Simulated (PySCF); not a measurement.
# BH6N2Sb: NMR shieldings, spin-spin couplings, relativistic core levels

Wanted: NMR shieldings, spin-spin couplings, relativistic core levels for BH6N2Sb (`N[B](N)[SbH2]`).

Computed with PySCF 2.14.0 and routines of our own; the level stands in each step. Atoms count from 0.

## 1. The system as given

10 atoms, charge 0, multiplicity 1; geometry from: GFN2-xTB.

## 2. Optimising the geometry at PBE0-D3(BJ)/def2-SVP

Job settings and geometry (Å):

```
{"job": {"xc": "PBE0", "basis": "def2-SVP", "d3": "d3bj", "grid": 1, "maxiter": 30, "shake": 0.01, "kind": "geom"}, "charge": 0, "multiplicity": 1}
N     -0.596820     1.097190     0.186740
B     -0.206920    -0.176790    -0.125410
N     -1.151620    -1.138930    -0.534290
Sb     1.989740    -0.704970     0.022540
H     -1.577450     1.426160     0.135800
H      0.017140     1.845480     0.473330
H     -2.108900    -0.955590    -0.598840
H     -0.879850    -2.079910    -0.757590
H      2.086710    -0.155710     1.645090
H      2.478410     0.822140    -0.468410
```

Launch:

```sh
$ OMP_NUM_THREADS=1 python heavy_run.py task.json out
```

This one command runs all jobs of the session in turn.

Log:

```text
step   0  E = -378.02528704  max force = 0.044646
step   1  E = -378.02768274  max force = 0.011305
step   2  E = -378.02850584  max force = 0.008089
step   3  E = -378.02934114  max force = 0.002826
step   4  E = -378.02953836  max force = 0.001654
step   5  E = -378.02961857  max force = 0.001228
step   6  E = -378.02965036  max force = 0.000916
step   7  E = -378.02967200  max force = 0.000528
step   8  E = -378.02968062  max force = 0.000246
optimisation converged
```

Run time: 30 s. Hardware: 1 thread of Arm Neoverse V2, shared host; peak memory 0.41 GiB.

Along the way:

```tsv
step	energy from step 0 (eV)	largest force component (eV/Å)
0	0.0000	2.2958
1	-0.0652	0.5813
2	-0.0876	0.4160
3	-0.1103	0.1453
4	-0.1157	0.0851
5	-0.1179	0.0631
6	-0.1187	0.0471
7	-0.1193	0.0272
8	-0.1196	0.0126
```

Close pairs (by a distance rule), those that changed most:

```tsv
bond	before (Å)	after (Å)	change (Å)
Sb3–H9	1.677	1.718	+0.041
N0–B1	1.368	1.407	+0.039
N2–H6	0.977	1.013	+0.036
N0–H4	1.036	1.013	-0.023
B1–Sb3	2.264	2.284	+0.020
N2–H7	1.005	1.009	+0.004
Sb3–H8	1.716	1.718	+0.002
B1–N2	1.409	1.410	+0.001
```

The next job starts from the end point, and lists it.

```tsv
at the end point	value
point group (found at 0.08 Å tolerance)	C1
rotational constants (GHz, main isotopes)	8.227, 1.934, 1.596
dipole moment (D)	3.07
```

## 3. NMR shieldings: PBE0/pcJ-1 Sb:dyall-v2z, spin–orbit

Job settings and geometry (Å):

```
{"job": {"kind": "hnmr", "xc": "PBE0", "basis": {"default": "pcJ-1", "Sb": "dyall-v2z"}, "rel": "so"}, "charge": 0, "multiplicity": 1}
N     -0.629112     1.149070     0.304718
B     -0.237333    -0.138655    -0.106367
N     -1.158878    -1.148794    -0.450569
Sb     1.976889    -0.677534    -0.254152
H     -1.594771     1.445563     0.380620
H      0.035975     1.861886     0.562903
H     -2.163821    -1.028887    -0.407780
H     -0.877912    -2.064054    -0.768234
H      2.262376    -0.340212     1.405853
H      2.438361     0.919173    -0.688745
```

Level: PBE0/pcJ-1 Sb:dyall-v2z GIAO NMR shielding, X2C with spin-orbit coupling, screened-nuclear two-electron part, Gaussian nuclei, gas phase.

Log:

```text
spin-free SCF
coarse grid: 38280 points
cycle   1  E = -6618.3871427777  dE = -3.230e-02  |g| = 5.051e-01  |ddm| = 2.551e+00
cycle   2  E = -6618.3646837751  dE =  2.246e-02  |g| = 5.846e-01  |ddm| = 7.551e-01
cycle   3  E = -6618.4372913924  dE = -7.261e-02  |g| = 4.942e-02  |ddm| = 4.286e-01
cycle   4  E = -6618.4378092091  dE = -5.178e-04  |g| = 2.120e-02  |ddm| = 7.071e-02
cycle   5  E = -6618.4378933176  dE = -8.411e-05  |g| = 5.683e-03  |ddm| = 2.361e-02
cycle   6  E = -6618.4378963193  dE = -3.002e-06  |g| = 5.602e-04  |ddm| = 4.227e-03
final grid: 79472 points
cycle   7  E = -6618.4385515951  dE = -3.218e-06  |g| = 3.646e-03  |ddm| = 1.658e-03
cycle   8  E = -6618.4385514833  dE =  1.118e-07  |g| = 1.081e-03  |ddm| = 1.339e-03
cycle   9  E = -6618.4385513874  dE =  9.590e-08  |g| = 1.272e-03  |ddm| = 1.498e-03
cycle  10  E = -6618.4385516970  dE = -3.096e-07  |g| = 1.058e-04  |ddm| = 7.761e-04
cycle  11  E = -6618.4385516986  dE = -1.641e-09  |g| = 5.939e-06  |ddm| = 7.757e-05
converged SCF energy = -6618.4385516986
two-component SCF
cycle   1  E = -6617.7051214154  dE = -6.618e+03  |FDS-SDF| = 1.054e+02
cycle   2  E = -6619.3923700459  dE = -1.687e+00  |FDS-SDF| = 3.492e-01
cycle   3  E = -6619.3929362684  dE = -5.662e-04  |FDS-SDF| = 1.220e-02
cycle   4  E = -6619.3929501788  dE = -1.391e-05  |FDS-SDF| = 6.932e-03
cycle   5  E = -6619.3929527140  dE = -2.535e-06  |FDS-SDF| = 1.454e-03
cycle   6  E = -6619.3929532610  dE = -5.469e-07  |FDS-SDF| = 3.964e-04
cycle   7  E = -6619.3929533332  dE = -7.220e-08  |FDS-SDF| = 1.292e-04
cycle   8  E = -6619.3929533394  dE = -6.225e-09  |FDS-SDF| = 5.916e-05
converged, E = -6619.3929533394

Field gradients (au) and densities at the nuclei (bohr^-3)
atom        Vxx        Vyy        Vzz        centre      nuclear mean
  0 N      0.2348     0.5886    -0.8234        204.108        204.103
  1 B     -0.0881    -0.1726     0.2608         70.804         70.803
  2 N      0.2255     0.5850    -0.8106        204.111        204.106
  3 Sb     0.9591     2.9800    -3.9391     206235.341     200363.949
  4 H     -0.1632    -0.2344     0.3976          0.470          0.470
  5 H     -0.1663    -0.2378     0.4041          0.471          0.471
  6 H     -0.1632    -0.2339     0.3971          0.470          0.470
  7 H     -0.1656    -0.2383     0.4039          0.472          0.472
  8 H     -0.0560    -0.0630     0.1190          0.388          0.388
  9 H     -0.0571    -0.0617     0.1189          0.389          0.389
without picture change
  3 Sb                          -4.2505                    442225.799

Core orbital energies (eV)
atom   shell        mean    spread
  3 Sb 1s       -30343.098   0.000
  3 Sb 2s        -4640.327   0.000
  3 Sb 3s         -919.259   0.000
  3 Sb 4s         -154.526   0.000
  3 Sb 5s          -15.590   0.000
  3 Sb 2p1/2     -4337.764   0.000
  3 Sb 2p3/2     -4086.408   0.014
  3 Sb 3p1/2      -795.419   0.000
  3 Sb 3p3/2      -748.529   0.039
  3 Sb 4p1/2      -112.098   0.000
  3 Sb 4p3/2      -103.394   0.106
  3 Sb 3d3/2      -530.525   0.039
  3 Sb 3d5/2      -520.923   0.051
  3 Sb 4d3/2       -35.927   0.138
  3 Sb 4d5/2       -34.651   0.188

Shielding tensors (ppm)
atom      isotropic    diamagn.    paramagn.     s11        s22        s33       span
  0 N       180.99      317.85     -136.86     121.16     183.32     238.49     117.32
  1 B        74.30      193.73     -119.44      46.76      59.77     116.36      69.60
  2 N       184.51      317.35     -132.85     121.76     193.50     238.27     116.51
  3 Sb     4279.14     4846.66     -567.52    4067.66    4321.01    4448.76     381.11
  4 H        28.30       30.84       -2.54      21.93      24.03      38.93      17.01
  5 H        28.63       31.58       -2.95      20.99      28.85      36.05      15.05
  6 H        28.91       30.40       -1.49      22.95      24.86      38.92      15.97
  7 H        28.79       30.50       -1.71      21.61      28.25      36.51      14.89
  8 H        31.97       28.24        3.73      23.36      31.00      41.55      18.19
  9 H        32.24       28.54        3.70      23.87      30.99      41.84      17.97
```

It took 2.7 min on 1 thread of Arm Neoverse V2, shared host; peak memory 1.5 GiB.

From this job:

```tsv
quantity	value
energy from spin-orbit coupling	-0.9544 Eh
```

The fields below are evaluated on a grid from the run's orbitals.

Frontier orbitals at PBE0/dyall-v2z+pcJ-1, with the share of their density that lies nearest to each atom:

```tsv
orbital	energy (eV)	lies on
HOMO	-6.49	Sb3 60 %; B1 17 %; H8, H9 about 8 % each
LUMO	0.10	Sb3 38 %; H8, H9 about 19 % each; B1 13 %
```

ELF in a plane through or near 8 of the atoms.

Ten even steps from '0' (0.00) to '9' (1.00):
```
0000000000000000000000000000
0000000000000000000000000000
0000000000000000000000000000
0000000000021000231000000000
0000000001887413898200000000
0000000003999857999600000000
0000000000799825998300000000
0000000000146632652000000000
0000011210003788410012100000
0000022332234321322688710000
0000023322369452876999930000
0000023235328935821999820000
0000133263635623655654300000
0000245257634401799620000000
0001367643456400799840000000
0000278888887400489720000000
0000157999986300012000000000
0000014688763100000000000000
0000000011000000000000000000
0000000000000000000000000000
```
The map spans 10.1 Å across and 9.0 Å up, centred on the molecule. Atoms in the plane (x, y in Å): N0 (0.2, 1.3), B1 (0.3, -0.1), N2 (1.5, -0.8), Sb3 (-1.7, -1.3), H4 (1.1, 1.9), H5 (-0.6, 1.8), H6 (2.4, -0.4), H7 (1.5, -1.8).

On the surface of density 0.002 e/bohr³ the electrostatic potential runs from -0.83 V near N0 to 1.81 V near H6.

## 4. Spin-spin couplings: PBE0/pcJ-1 Sb:dyall-v2z, spin–orbit

Settings changed since step 3:

```diff
@@ -1,2 +1,2 @@
-{"job": {"kind": "hnmr", "xc": "PBE0", "basis": {"default": "pcJ-1", "Sb": "dyall-v2z"}, "rel": "so"}, "charge": 0, "multiplicity": 1}
+{"job": {"kind": "hj", "xc": "PBE0", "basis": {"default": "pcJ-1", "Sb": "dyall-v2z"}, "rel": "so", "atoms": [3]}, "charge": 0, "multiplicity": 1}
 N     -0.629112     1.149070     0.304718
```

Method: PBE0/pcJ-1 Sb:dyall-v2z indirect spin-spin coupling, X2C with spin-orbit coupling, screened-nuclear two-electron part, Gaussian nuclei, gas phase.

Log:

```text
spin-free SCF
coarse grid: 38280 points
cycle   1  E = -6618.3871427777  dE = -3.230e-02  |g| = 5.051e-01  |ddm| = 2.551e+00
cycle   2  E = -6618.3646837751  dE =  2.246e-02  |g| = 5.846e-01  |ddm| = 7.551e-01
cycle   3  E = -6618.4372913924  dE = -7.261e-02  |g| = 4.942e-02  |ddm| = 4.286e-01
cycle   4  E = -6618.4378092091  dE = -5.178e-04  |g| = 2.120e-02  |ddm| = 7.071e-02
cycle   5  E = -6618.4378933176  dE = -8.411e-05  |g| = 5.683e-03  |ddm| = 2.361e-02
cycle   6  E = -6618.4378963193  dE = -3.002e-06  |g| = 5.602e-04  |ddm| = 4.227e-03
final grid: 79472 points
cycle   7  E = -6618.4385515951  dE = -3.218e-06  |g| = 3.646e-03  |ddm| = 1.658e-03
cycle   8  E = -6618.4385514833  dE =  1.118e-07  |g| = 1.081e-03  |ddm| = 1.339e-03
cycle   9  E = -6618.4385513874  dE =  9.590e-08  |g| = 1.272e-03  |ddm| = 1.498e-03
cycle  10  E = -6618.4385516970  dE = -3.096e-07  |g| = 1.058e-04  |ddm| = 7.761e-04
cycle  11  E = -6618.4385516986  dE = -1.641e-09  |g| = 5.939e-06  |ddm| = 7.757e-05
converged SCF energy = -6618.4385516986
two-component SCF
cycle   1  E = -6617.7051214154  dE = -6.618e+03  |FDS-SDF| = 1.054e+02
cycle   2  E = -6619.3923700459  dE = -1.687e+00  |FDS-SDF| = 3.492e-01
cycle   3  E = -6619.3929362684  dE = -5.662e-04  |FDS-SDF| = 1.220e-02
cycle   4  E = -6619.3929501788  dE = -1.391e-05  |FDS-SDF| = 6.932e-03
cycle   5  E = -6619.3929527140  dE = -2.535e-06  |FDS-SDF| = 1.454e-03
cycle   6  E = -6619.3929532610  dE = -5.469e-07  |FDS-SDF| = 3.964e-04
cycle   7  E = -6619.3929533332  dE = -7.220e-08  |FDS-SDF| = 1.292e-04
cycle   8  E = -6619.3929533394  dE = -6.225e-09  |FDS-SDF| = 5.916e-05
converged, E = -6619.3929533394

Indirect spin-spin couplings
  i        j     bonds      J/Hz   K/1e19 T2/J   anisotropy/Hz
  3 121Sb   0  15N    2       19.38      -66.07       -33.6
  3 121Sb   1  11B    1      -45.40      -48.90       386.2
  3 121Sb   2  15N    2      -48.79      166.29       -17.9
  3 121Sb   4   1H    3       -9.91       -3.43        53.8
  3 121Sb   5   1H    3       -3.45       -1.19        11.1
  3 121Sb   6   1H    3       51.20       17.70        39.9
  3 121Sb   7   1H    3        7.26        2.51        18.7
  3 121Sb   8   1H    1      -56.65      -19.58       672.9
  3 121Sb   9   1H    1      -52.45      -18.13       668.7
```

It took 2 min on 1 thread of Arm Neoverse V2, shared host; peak memory 1.1 GiB.

Key values:

```tsv
quantity	value
energy from spin-orbit coupling	-0.9544 Eh
```

## 5. Relativistic core levels: PBE0/pcJ-1 Sb:dyall-v2z, spin–orbit

Settings changed since step 4:

```diff
@@ -1,2 +1,2 @@
-{"job": {"kind": "hj", "xc": "PBE0", "basis": {"default": "pcJ-1", "Sb": "dyall-v2z"}, "rel": "so", "atoms": [3]}, "charge": 0, "multiplicity": 1}
+{"job": {"kind": "hxps", "xc": "PBE0", "basis": {"default": "pcJ-1", "Sb": "dyall-v2z"}, "rel": "so", "holes": [[3, "3d"]]}, "charge": 0, "multiplicity": 1}
 N     -0.629112     1.149070     0.304718
```

With the program's defaults for keys left out, this is: PBE0/pcJ-1 Sb:dyall-v2z core ionisation, delta-SCF with one localised hole, X2C with spin-orbit coupling, screened-nuclear two-electron part, Gaussian nuclei, gas phase.

Log:

```text
spin-free SCF
coarse grid: 38280 points
cycle   1  E = -6618.3871427777  dE = -3.230e-02  |g| = 5.051e-01  |ddm| = 2.551e+00
cycle   2  E = -6618.3646837751  dE =  2.246e-02  |g| = 5.846e-01  |ddm| = 7.551e-01
cycle   3  E = -6618.4372913924  dE = -7.261e-02  |g| = 4.942e-02  |ddm| = 4.286e-01
cycle   4  E = -6618.4378092091  dE = -5.178e-04  |g| = 2.120e-02  |ddm| = 7.071e-02
cycle   5  E = -6618.4378933176  dE = -8.411e-05  |g| = 5.683e-03  |ddm| = 2.361e-02
cycle   6  E = -6618.4378963193  dE = -3.002e-06  |g| = 5.602e-04  |ddm| = 4.227e-03
final grid: 79472 points
cycle   7  E = -6618.4385515951  dE = -3.218e-06  |g| = 3.646e-03  |ddm| = 1.658e-03
cycle   8  E = -6618.4385514833  dE =  1.118e-07  |g| = 1.081e-03  |ddm| = 1.339e-03
cycle   9  E = -6618.4385513874  dE =  9.590e-08  |g| = 1.272e-03  |ddm| = 1.498e-03
cycle  10  E = -6618.4385516970  dE = -3.096e-07  |g| = 1.058e-04  |ddm| = 7.761e-04
cycle  11  E = -6618.4385516986  dE = -1.641e-09  |g| = 5.939e-06  |ddm| = 7.757e-05
converged SCF energy = -6618.4385516986
two-component SCF
cycle   1  E = -6617.7051214154  dE = -6.618e+03  |FDS-SDF| = 1.054e+02
cycle   2  E = -6619.3923700459  dE = -1.687e+00  |FDS-SDF| = 3.492e-01
cycle   3  E = -6619.3929362684  dE = -5.662e-04  |FDS-SDF| = 1.220e-02
cycle   4  E = -6619.3929501788  dE = -1.391e-05  |FDS-SDF| = 6.932e-03
cycle   5  E = -6619.3929527140  dE = -2.535e-06  |FDS-SDF| = 1.454e-03
cycle   6  E = -6619.3929532610  dE = -5.469e-07  |FDS-SDF| = 3.964e-04
cycle   7  E = -6619.3929533332  dE = -7.220e-08  |FDS-SDF| = 1.292e-04
cycle   8  E = -6619.3929533394  dE = -6.225e-09  |FDS-SDF| = 5.916e-05
converged, E = -6619.3929533394

Field gradients (au) and densities at the nuclei (bohr^-3)
atom        Vxx        Vyy        Vzz        centre      nuclear mean
  0 N      0.2348     0.5886    -0.8234        204.108        204.103
  1 B     -0.0881    -0.1726     0.2608         70.804         70.803
  2 N      0.2255     0.5850    -0.8106        204.111        204.106
  3 Sb     0.9591     2.9800    -3.9391     206235.341     200363.949
  4 H     -0.1632    -0.2344     0.3976          0.470          0.470
  5 H     -0.1663    -0.2378     0.4041          0.471          0.471
  6 H     -0.1632    -0.2339     0.3971          0.470          0.470
  7 H     -0.1656    -0.2383     0.4039          0.472          0.472
  8 H     -0.0560    -0.0630     0.1190          0.388          0.388
  9 H     -0.0571    -0.0617     0.1189          0.389          0.389
without picture change
  3 Sb                          -4.2505                    442225.799

Core orbital energies (eV)
atom   shell        mean    spread
  3 Sb 1s       -30343.098   0.000
  3 Sb 2s        -4640.327   0.000
  3 Sb 3s         -919.259   0.000
  3 Sb 4s         -154.526   0.000
  3 Sb 5s          -15.590   0.000
  3 Sb 2p1/2     -4337.764   0.000
  3 Sb 2p3/2     -4086.408   0.014
  3 Sb 3p1/2      -795.419   0.000
  3 Sb 3p3/2      -748.529   0.039
  3 Sb 4p1/2      -112.098   0.000
  3 Sb 4p3/2      -103.394   0.106
  3 Sb 3d3/2      -530.525   0.039
  3 Sb 3d5/2      -520.923   0.051
  3 Sb 4d3/2       -35.927   0.138
  3 Sb 4d5/2       -34.651   0.188

hole in 3d5/2 of atom 3
cycle   1  E = -6599.1560697645  dE = -6.599e+03  |FDS-SDF| = 4.523e+00
cycle   2  E = -6599.3302149488  dE = -1.741e-01  |FDS-SDF| = 3.542e+00
cycle   3  E = -6599.8322311559  dE = -5.020e-01  |FDS-SDF| = 1.564e-01
cycle   4  E = -6599.8346069115  dE = -2.376e-03  |FDS-SDF| = 8.467e-02
cycle   5  E = -6599.8359702404  dE = -1.363e-03  |FDS-SDF| = 1.874e-02
cycle   6  E = -6599.8360289657  dE = -5.873e-05  |FDS-SDF| = 2.707e-03
cycle   7  E = -6599.8360307894  dE = -1.824e-06  |FDS-SDF| = 8.961e-04
cycle   8  E = -6599.8360309614  dE = -1.721e-07  |FDS-SDF| = 3.612e-04
cycle   9  E = -6599.8360309985  dE = -3.703e-08  |FDS-SDF| = 8.075e-05
converged, E = -6599.8360309985

Core binding energies (eV)
atom   line    delta-SCF   -orbital   splitting
  3 Sb 3d5/2     532.183     520.92     9.602
```

Run time: 89 s. Hardware: 1 thread of Arm Neoverse V2, shared host; peak memory 1.2 GiB.

From this job:

```tsv
quantity	value
energy from spin-orbit coupling	-0.9544 Eh
```

## 6. NMR shieldings: PBE0/pcJ-1 Sb:dyall-v2z, spin-free

Settings changed since step 5:

```diff
@@ -1,2 +1,2 @@
-{"job": {"kind": "hxps", "xc": "PBE0", "basis": {"default": "pcJ-1", "Sb": "dyall-v2z"}, "rel": "so", "holes": [[3, "3d"]]}, "charge": 0, "multiplicity": 1}
+{"job": {"kind": "hnmr", "xc": "PBE0", "basis": {"default": "pcJ-1", "Sb": "dyall-v2z"}, "rel": "sf"}, "charge": 0, "multiplicity": 1}
 N     -0.629112     1.149070     0.304718
```

Level: PBE0/pcJ-1 Sb:dyall-v2z GIAO NMR shielding, spin-free X2C, Gaussian nuclei, gas phase.

Log:

```text
spin-free SCF
coarse grid: 38280 points
cycle   1  E = -6618.3871427777  dE = -3.230e-02  |g| = 5.051e-01  |ddm| = 2.551e+00
cycle   2  E = -6618.3646837751  dE =  2.246e-02  |g| = 5.846e-01  |ddm| = 7.551e-01
cycle   3  E = -6618.4372913924  dE = -7.261e-02  |g| = 4.942e-02  |ddm| = 4.286e-01
cycle   4  E = -6618.4378092091  dE = -5.178e-04  |g| = 2.120e-02  |ddm| = 7.071e-02
cycle   5  E = -6618.4378933176  dE = -8.411e-05  |g| = 5.683e-03  |ddm| = 2.361e-02
cycle   6  E = -6618.4378963193  dE = -3.002e-06  |g| = 5.602e-04  |ddm| = 4.227e-03
final grid: 79472 points
cycle   7  E = -6618.4385515951  dE = -3.218e-06  |g| = 3.646e-03  |ddm| = 1.658e-03
cycle   8  E = -6618.4385514833  dE =  1.118e-07  |g| = 1.081e-03  |ddm| = 1.339e-03
cycle   9  E = -6618.4385513874  dE =  9.590e-08  |g| = 1.272e-03  |ddm| = 1.498e-03
cycle  10  E = -6618.4385516970  dE = -3.096e-07  |g| = 1.058e-04  |ddm| = 7.761e-04
cycle  11  E = -6618.4385516986  dE = -1.641e-09  |g| = 5.939e-06  |ddm| = 7.757e-05
converged SCF energy = -6618.4385516986
check of the scalar solution
cycle   1  E = -6618.4385516986  dE = -6.618e+03  |FDS-SDF| = 5.939e-06
cycle   2  E = -6618.4385516986  dE =  2.547e-11  |FDS-SDF| = 5.611e-06
converged, E = -6618.4385516986

Field gradients (au) and densities at the nuclei (bohr^-3)
atom        Vxx        Vyy        Vzz        centre      nuclear mean
  0 N      0.2347     0.5886    -0.8234        204.108        204.103
  1 B     -0.0885    -0.1724     0.2609         70.804         70.803
  2 N      0.2254     0.5851    -0.8105        204.111        204.106
  3 Sb     0.9531     2.9743    -3.9274     206099.738     200228.238
  4 H     -0.1632    -0.2344     0.3976          0.470          0.470
  5 H     -0.1663    -0.2378     0.4041          0.471          0.471
  6 H     -0.1632    -0.2339     0.3971          0.471          0.471
  7 H     -0.1656    -0.2383     0.4039          0.472          0.472
  8 H     -0.0561    -0.0631     0.1192          0.388          0.388
  9 H     -0.0572    -0.0618     0.1190          0.389          0.389
without picture change
  3 Sb                          -4.2396                    442240.725

Core orbital energies (eV)
atom   shell        mean    spread
  3 Sb 1s       -30344.578   0.000
  3 Sb 2s        -4640.663   0.000
  3 Sb 3s         -919.359   0.000
  3 Sb 4s         -154.556   0.000
  3 Sb 5s          -15.597   0.000
  3 Sb 2p        -4167.045   0.023
  3 Sb 3p         -763.623   0.066
  3 Sb 4p         -106.198   0.175
  3 Sb 3d         -524.809   0.056
  3 Sb 4d          -35.175   0.247

Shielding tensors (ppm)
atom      isotropic    diamagn.    paramagn.     s11        s22        s33       span
  0 N       184.25      319.40     -135.15     124.90     189.36     238.50     113.61
  1 B        70.25      194.27     -124.02      48.81      57.43     104.52      55.71
  2 N       184.20      318.83     -134.63     120.54     195.01     237.04     116.50
  3 Sb     3375.08     5276.24    -1901.16    3205.71    3439.98    3479.56     273.85
  4 H        28.68       30.86       -2.18      22.53      24.48      39.03      16.50
  5 H        28.71       31.56       -2.85      21.02      28.85      36.26      15.24
  6 H        28.84       30.41       -1.57      22.86      24.66      39.00      16.13
  7 H        28.71       30.48       -1.77      21.42      28.28      36.44      15.02
  8 H        28.47       28.37        0.10      20.74      21.75      42.91      22.17
  9 H        28.72       28.64        0.07      20.74      22.22      43.20      22.46
```

Wall time 47 s (1 thread of Arm Neoverse V2, shared host); peak memory 1.2 GiB.

(Part 1 of 2 ends here.)
